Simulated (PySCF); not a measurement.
# From one method to the next for PtI2 (triplet)

Aim: see what other levels and later steps give for PtI2 (triplet).

Method: each script names its method and basis; program: PySCF 2.14.0.

1 further run of the same task is left out (for a known fault of the program).

## (1) Starting geometry

PtI2 (triplet): 3 atoms, charge 0, spin multiplicity 3.

Bond lengths: Pt1–I2 2.519 Å, Pt1–I3 2.519 Å. Angles: I2–Pt1–I3 180.0°.

## (2) The base run

input.py

```python
from pyscf import gto, scf, mp

mol = gto.M(
    atom='Pt 0 0 0; I 0 0 2.519; I 0 0 -2.519',
    basis='def2-svp',
    ecp={'Pt': 'def2-svp', 'I': 'def2-svp'},
    charge=0,
    spin=2,
    verbose=4,
)
mf = scf.UHF(mol)
mf = mf.newton()
mf.kernel()
mp.MP2(mf, frozen=8).kernel()
mf.dip_moment()
print('orbital energies (hartree):', [e[max(0, n-3):n+3].round(4) for e, n in zip(mf.mo_energy, mol.nelec)])
```

Command:

```
$ OMP_NUM_THREADS=1 python input.py
```

What it wrote:

```text
PySCF version 2.14.0

[INPUT] verbose = 4
[INPUT] num. atoms = 3
[INPUT] num. electrons = 68
[INPUT] charge = 0
[INPUT] spin (= nelec alpha-beta = 2S) = 2
[INPUT] symmetry False subgroup None
[INPUT] Mole.unit = angstrom
[INPUT] Symbol           X                Y                Z      unit          X                Y                Z       unit  Magmom
[INPUT]  1 Pt     0.000000000000   0.000000000000   0.000000000000 AA    0.000000000000   0.000000000000   0.000000000000 Bohr   0.0
[INPUT]  2 I      0.000000000000   0.000000000000   2.519000000000 AA    0.000000000000   0.000000000000   4.760220107779 Bohr   0.0
[INPUT]  3 I      0.000000000000   0.000000000000  -2.519000000000 AA    0.000000000000   0.000000000000  -4.760220107779 Bohr   0.0

nuclear repulsion = 254.715112441644
number of shells = 32
number of NR pGTOs = 179
number of NR cGTOs = 84
basis = def2-svp
ecp = {'Pt': 'def2-svp', 'I': 'def2-svp'}

******** <class 'pyscf.soscf.newton_ah.SecondOrderUHF'> ********
method = SecondOrderUHF
initial guess = minao
damping factor = 0
level_shift factor = 0
DIIS = <class 'pyscf.scf.diis.CDIIS'>
diis_start_cycle = 1
diis_space = 8
diis_damp = 0
SCF conv_tol = 1e-09
SCF conv_tol_grad = None
SCF max_cycles = 50
direct_scf = True
direct_scf_tol = 1e-13
number electrons alpha = 35  beta = 33
******** <class 'pyscf.scf.uhf.UHF'> Newton solver flags ********
SCF tol = 1e-09
conv_tol_grad = None
max. SCF cycles = 50
direct_scf = True
direct_scf_tol = 1e-13
max_cycle_inner = 12
max_stepsize = 0.05
ah_start_tol = 1e+09
ah_level_shift = 0
ah_conv_tol = 1e-12
ah_lindep = 1e-14
ah_start_cycle = 1
ah_max_cycle = 40
ah_grad_trust_region = 2.5
kf_interval = 4
kf_trust_region = 5
canonicalization = True
Set conv_tol_grad to 3.16228e-05
[... the frontier-level lines of each cycle are left out ...]

Initial guess E= -710.074713722815  |g|= 2.08698
macro= 0  E= -711.738208038125  delta_E= -1.66349  |g|= 0.331306  3 KF 17 JK
macro= 1  E= -711.773925000116  delta_E= -0.035717  |g|= 0.0613496  3 KF 20 JK
macro= 2  E= -711.778973212727  delta_E= -0.00504821  |g|= 3.42828e-05  5 KF 22 JK
macro= 3  E= -711.778973212733  delta_E= -6.0254e-12  |g|= 9.80057e-06  1 KF 2 JK
Canonicalize SCF orbitals
macro X = 4  E=-711.778973212733  |g|= 9.80057e-06  total 13 KF 66 JK
converged SCF energy = -711.778973212733  <S^2> = 2.022039  2S+1 = 3.0146568

******** <class 'pyscf.mp.ump2.UMP2'> ********
nocc = (np.int64(27), np.int64(25)), nmo = (76, 76)
frozen orbitals 8
E(UMP2) = -712.324336935887  E_corr = -0.54536372315339
E(SCS-UMP2) = -712.271165270372  E_corr = -0.492192057638545
E_corr(same-spin) = -0.18720508862945
E_corr(oppo-spin) = -0.35815863452394
Dipole moment(X, Y, Z, Debye):  0.00000, -0.00000, -0.00000
orbital energies (hartree): [array([-0.394 , -0.3765, -0.3664,  0.0548,  0.0575,  0.0682]), array([-0.3906, -0.3626, -0.361 , -0.0562, -0.0296,  0.0747])]
```

Run time: 9.3 s. Hardware: 1 thread of Arm Neoverse N1, shared host; peak memory 0.24 GiB.

Base result: E(SCF) = -711.778973 Eh, 4 macro-iterations, E(MP2) − E(SCF) = -0.54536 Eh, ⟨S²⟩ = 2.022, μ = 0.00 D (of the SCF density).

No search for the lowest state was made; open d or f shells can end in a higher solution. The triplet is typed in the script; nothing here shows that it is the ground state.

## (3) RHF

Run 1 changes SCF type: UHF → RHF.

input.py

```python
from pyscf import gto, scf, mp

mol = gto.M(
    atom='Pt 0 0 0; I 0 0 2.519; I 0 0 -2.519',
    basis='def2-svp',
    ecp={'Pt': 'def2-svp', 'I': 'def2-svp'},
    charge=0,
    spin=2,
    verbose=4,
)
mf = scf.RHF(mol)
mf = mf.newton()
mf.kernel()
mp.MP2(mf, frozen=8).kernel()
mf.dip_moment()
print('orbital energies (hartree):', mf.mo_energy[..., max(0, mol.nelec[1]-3):mol.nelec[0]+3].round(4))
```

Command:

```
$ OMP_NUM_THREADS=1 python input.py
```

What it wrote:

```text
PySCF version 2.14.0

[INPUT] verbose = 4
[INPUT] num. atoms = 3
[INPUT] num. electrons = 68
[INPUT] charge = 0
[INPUT] spin (= nelec alpha-beta = 2S) = 2
[INPUT] symmetry False subgroup None
[INPUT] Mole.unit = angstrom
[INPUT] Symbol           X                Y                Z      unit          X                Y                Z       unit  Magmom
[INPUT]  1 Pt     0.000000000000   0.000000000000   0.000000000000 AA    0.000000000000   0.000000000000   0.000000000000 Bohr   0.0
[INPUT]  2 I      0.000000000000   0.000000000000   2.519000000000 AA    0.000000000000   0.000000000000   4.760220107779 Bohr   0.0
[INPUT]  3 I      0.000000000000   0.000000000000  -2.519000000000 AA    0.000000000000   0.000000000000  -4.760220107779 Bohr   0.0

nuclear repulsion = 254.715112441644
number of shells = 32
number of NR pGTOs = 179
number of NR cGTOs = 84
basis = def2-svp
ecp = {'Pt': 'def2-svp', 'I': 'def2-svp'}

******** <class 'pyscf.soscf.newton_ah.SecondOrderROHF'> ********
method = SecondOrderROHF
initial guess = minao
damping factor = 0
level_shift factor = 0
DIIS = <class 'pyscf.scf.diis.CDIIS'>
diis_start_cycle = 1
diis_space = 8
diis_damp = 0
SCF conv_tol = 1e-09
SCF conv_tol_grad = None
SCF max_cycles = 50
direct_scf = True
direct_scf_tol = 1e-13
num. doubly occ = 33  num. singly occ = 2
******** <class 'pyscf.scf.rohf.ROHF'> Newton solver flags ********
SCF tol = 1e-09
conv_tol_grad = None
max. SCF cycles = 50
direct_scf = True
direct_scf_tol = 1e-13
max_cycle_inner = 12
max_stepsize = 0.05
ah_start_tol = 1e+09
ah_level_shift = 0
ah_conv_tol = 1e-12
ah_lindep = 1e-14
ah_start_cycle = 1
ah_max_cycle = 40
ah_grad_trust_region = 2.5
kf_interval = 4
kf_trust_region = 5
canonicalization = True
Set conv_tol_grad to 3.16228e-05
  HOMO = -1.54361293292703  LUMO = -1.04789955682277  gap/eV = 13.48905
Initial guess E= -710.074713722814  |g|= 2.89991
macro= 0  E= -711.735692123131  delta_E= -1.66098  |g|= 0.55278  3 KF 16 JK
macro= 1  E= -711.768924577584  delta_E= -0.0332325  |g|= 0.0526545  4 KF 23 JK
macro= 2  E= -711.771946441611  delta_E= -0.00302186  |g|= 0.0153223  3 KF 12 JK
macro= 3  E= -711.771967469603  delta_E= -2.1028e-05  |g|= 4.11015e-05  3 KF 18 JK
macro= 4  E= -711.771967469603  delta_E= 2.27374e-13  |g|= 4.4405e-06  1 KF 2 JK
Canonicalize SCF orbitals
macro X = 5  E=-711.771967469603  |g|= 4.4405e-06  total 15 KF 77 JK
converged SCF energy = -711.771967469603

WARN: RMP2 method does not support ROHF method. ROHF object is converted to UHF object and UMP2 method is called.

******** <class 'pyscf.mp.ump2.UMP2'> ********
nocc = (np.int64(27), np.int64(25)), nmo = (76, 76)
frozen orbitals 8
E(UMP2) = -712.317671396669  E_corr = -0.545703927065829
E(SCS-UMP2) = -712.2646271969  E_corr = -0.49265972729711
E_corr(same-spin) = -0.187136521363712
E_corr(oppo-spin) = -0.358567405702116
Dipole moment(X, Y, Z, Debye):  0.00000, -0.00000, -0.00000
orbital energies (hartree): [-0.3917 -0.3829 -0.3635 -0.3083 -0.2837  0.0628  0.0653  0.0701]
```

It took 9.8 s on 1 thread of Arm Neoverse N1, shared host.

Outcome: E(SCF) = -711.771967 Eh (+0.1906 eV from the base), 5 macro-iterations, E(MP2) − E(SCF) = -0.54570 Eh, μ = 0.00 D (of the SCF density).

On these ROHF orbitals the MP2 class gives a UMP2 expression without the singles term, not ROMP2.

## (4) Population analysis

Run 2 changes step after the SCF: mp2 → analyze.

Edit input.py of step 2 so:

```diff
@@ -1,2 +1,2 @@
-from pyscf import gto, scf, mp
+from pyscf import gto, scf
 
@@ -13,3 +13,3 @@
 mf.kernel()
-mp.MP2(mf, frozen=8).kernel()
+mf.mulliken_pop()
 mf.dip_moment()
```

Command:

```
$ OMP_NUM_THREADS=1 python input.py
```

What it wrote:

```text
PySCF version 2.14.0

[INPUT] verbose = 4
[INPUT] num. atoms = 3
[INPUT] num. electrons = 68
[INPUT] charge = 0
[INPUT] spin (= nelec alpha-beta = 2S) = 2
[INPUT] symmetry False subgroup None
[INPUT] Mole.unit = angstrom
[INPUT] Symbol           X                Y                Z      unit          X                Y                Z       unit  Magmom
[INPUT]  1 Pt     0.000000000000   0.000000000000   0.000000000000 AA    0.000000000000   0.000000000000   0.000000000000 Bohr   0.0
[INPUT]  2 I      0.000000000000   0.000000000000   2.519000000000 AA    0.000000000000   0.000000000000   4.760220107779 Bohr   0.0
[INPUT]  3 I      0.000000000000   0.000000000000  -2.519000000000 AA    0.000000000000   0.000000000000  -4.760220107779 Bohr   0.0

nuclear repulsion = 254.715112441644
number of shells = 32
number of NR pGTOs = 179
number of NR cGTOs = 84
basis = def2-svp
ecp = {'Pt': 'def2-svp', 'I': 'def2-svp'}

******** <class 'pyscf.soscf.newton_ah.SecondOrderUHF'> ********
method = SecondOrderUHF
initial guess = minao
damping factor = 0
level_shift factor = 0
DIIS = <class 'pyscf.scf.diis.CDIIS'>
diis_start_cycle = 1
diis_space = 8
diis_damp = 0
SCF conv_tol = 1e-09
SCF conv_tol_grad = None
SCF max_cycles = 50
direct_scf = True
direct_scf_tol = 1e-13
number electrons alpha = 35  beta = 33
******** <class 'pyscf.scf.uhf.UHF'> Newton solver flags ********
SCF tol = 1e-09
conv_tol_grad = None
max. SCF cycles = 50
direct_scf = True
direct_scf_tol = 1e-13
max_cycle_inner = 12
max_stepsize = 0.05
ah_start_tol = 1e+09
ah_level_shift = 0
ah_conv_tol = 1e-12
ah_lindep = 1e-14
ah_start_cycle = 1
ah_max_cycle = 40
ah_grad_trust_region = 2.5
kf_interval = 4
kf_trust_region = 5
canonicalization = True
Set conv_tol_grad to 3.16228e-05
[... the frontier-level lines of each cycle are left out ...]

Initial guess E= -710.074713722815  |g|= 2.08698
macro= 0  E= -711.738208038125  delta_E= -1.66349  |g|= 0.331306  3 KF 17 JK
macro= 1  E= -711.773925000116  delta_E= -0.035717  |g|= 0.0613496  3 KF 20 JK
macro= 2  E= -711.778973212727  delta_E= -0.00504821  |g|= 3.42828e-05  5 KF 22 JK
macro= 3  E= -711.778973212733  delta_E= -6.0254e-12  |g|= 9.80057e-06  1 KF 2 JK
Canonicalize SCF orbitals
macro X = 4  E=-711.778973212733  |g|= 9.80057e-06  total 13 KF 66 JK
converged SCF energy = -711.778973212733  <S^2> = 2.022039  2S+1 = 3.0146568
 ** Mulliken pop       alpha | beta **
pop of  0 Pt 5s        0.02441 | 0.02413
pop of  0 Pt 6s       -0.21875 | -0.21637
pop of  0 Pt 7s        0.88157 | 0.88658
pop of  0 Pt 8s        0.31600 | 0.30330
pop of  0 Pt 9s        0.39611 | 0.27191
pop of  0 Pt 10s        0.11276 | 0.08809
pop of  0 Pt 5px       0.92505 | 0.93549
pop of  0 Pt 5py       0.92614 | 0.93210
pop of  0 Pt 5pz       0.94012 | 0.94161
pop of  0 Pt 6px       0.08074 | 0.06952
pop of  0 Pt 6py       0.07922 | 0.07429
pop of  0 Pt 6pz       0.10609 | 0.09776
pop of  0 Pt 7px       0.03775 | 0.04280
pop of  0 Pt 7py       0.03435 | 0.05293
pop of  0 Pt 7pz      -0.00617 | -0.00690
pop of  0 Pt 5dxy      0.94391 | 0.45591
pop of  0 Pt 5dyz      0.94565 | 0.42410
pop of  0 Pt 5dz^2     0.87069 | 0.56494
pop of  0 Pt 5dxz      0.94274 | 0.69453
pop of  0 Pt 5dx2-y2    0.94010 | 0.85874
pop of  0 Pt 6dxy      0.05572 | 0.03971
pop of  0 Pt 6dyz      0.05815 | 0.09922
pop of  0 Pt 6dz^2     0.07079 | 0.07668
pop of  0 Pt 6dxz      0.06231 | 0.08411
pop of  0 Pt 6dx2-y2    0.05961 | 0.06507
pop of  0 Pt 5f-3      0.00003 | 0.00016
pop of  0 Pt 5f-2      0.00000 | 0.00027
pop of  0 Pt 5f-1      0.00102 | 0.00153
pop of  0 Pt 5f+0      0.00261 | 0.00275
pop of  0 Pt 5f+1      0.00100 | 0.00142
pop of  0 Pt 5f+2      0.00000 | 0.00004
pop of  0 Pt 5f+3      0.00000 | 0.00004
pop of  1 I 4s        0.91317 | 0.91317
pop of  1 I 5s        0.10937 | 0.10924
pop of  1 I 6s        0.60225 | 0.60043
pop of  1 I 7s        0.35185 | 0.35263
pop of  1 I 4px       0.48531 | 0.48722
pop of  1 I 4py       0.48513 | 0.48932
pop of  1 I 4pz       0.49121 | 0.49006
pop of  1 I 5px       0.52452 | 0.52215
pop of  1 I 5py       0.52472 | 0.51947
pop of  1 I 5pz       0.51672 | 0.51820
pop of  1 I 6px       0.46709 | 0.43894
pop of  1 I 6py       0.47027 | 0.40860
pop of  1 I 6pz       0.38374 | 0.40077
pop of  1 I 7px       0.49489 | 0.47344
pop of  1 I 7py       0.49429 | 0.44458
pop of  1 I 7pz       0.37483 | 0.37989
pop of  1 I 4dxy      0.98231 | 0.98283
pop of  1 I 4dyz      0.98210 | 0.98235
pop of  1 I 4dz^2     0.98189 | 0.98197
pop of  1 I 4dxz      0.98217 | 0.98227
pop of  1 I 4dx2-y2    0.98231 | 0.98283
pop of  1 I 5dxy      0.01785 | 0.01736
pop of  1 I 5dyz      0.02123 | 0.02314
pop of  1 I 5dz^2     0.02688 | 0.02614
pop of  1 I 5dxz      0.02122 | 0.02240
pop of  1 I 5dx2-y2    0.01783 | 0.01735
pop of  2 I 4s        0.91317 | 0.91317
pop of  2 I 5s        0.10937 | 0.10924
pop of  2 I 6s        0.60225 | 0.60043
pop of  2 I 7s        0.35185 | 0.35263
pop of  2 I 4px       0.48531 | 0.48722
pop of  2 I 4py       0.48513 | 0.48932
pop of  2 I 4pz       0.49121 | 0.49006
pop of  2 I 5px       0.52452 | 0.52215
pop of  2 I 5py       0.52472 | 0.51947
pop of  2 I 5pz       0.51672 | 0.51820
pop of  2 I 6px       0.46709 | 0.43894
pop of  2 I 6py       0.47027 | 0.40860
pop of  2 I 6pz       0.38374 | 0.40077
pop of  2 I 7px       0.49489 | 0.47344
pop of  2 I 7py       0.49429 | 0.44458
pop of  2 I 7pz       0.37483 | 0.37989
pop of  2 I 4dxy      0.98231 | 0.98283
pop of  2 I 4dyz      0.98210 | 0.98235
pop of  2 I 4dz^2     0.98189 | 0.98197
pop of  2 I 4dxz      0.98217 | 0.98227
pop of  2 I 4dx2-y2    0.98231 | 0.98283
pop of  2 I 5dxy      0.01785 | 0.01736
pop of  2 I 5dyz      0.02123 | 0.02314
pop of  2 I 5dz^2     0.02688 | 0.02614
pop of  2 I 5dxz      0.02122 | 0.02240
pop of  2 I 5dx2-y2    0.01783 | 0.01735
In total            35.00000 | 33.00000
 ** Mulliken atomic charges   ( Nelec_alpha | Nelec_beta ) **
charge of  0Pt =      0.54382  (     9.58971      7.86647 )
charge of  1I =     -0.27191  (    12.70514     12.56677 )
charge of  2I =     -0.27191  (    12.70514     12.56677 )
Dipole moment(X, Y, Z, Debye):  0.00000, -0.00000, -0.00000
orbital energies (hartree): [array([-0.394 , -0.3765, -0.3664,  0.0548,  0.0575,  0.0682]), array([-0.3906, -0.3626, -0.361 , -0.0562, -0.0296,  0.0747])]
```

Wall time 7.3 s (1 thread of Arm Neoverse N1, shared host).

Outcome: E(SCF) = -711.778973 Eh (no change), 4 macro-iterations, ⟨S²⟩ = 2.022, μ = 0.00 D.

(Part 1 of 2 ends here.)
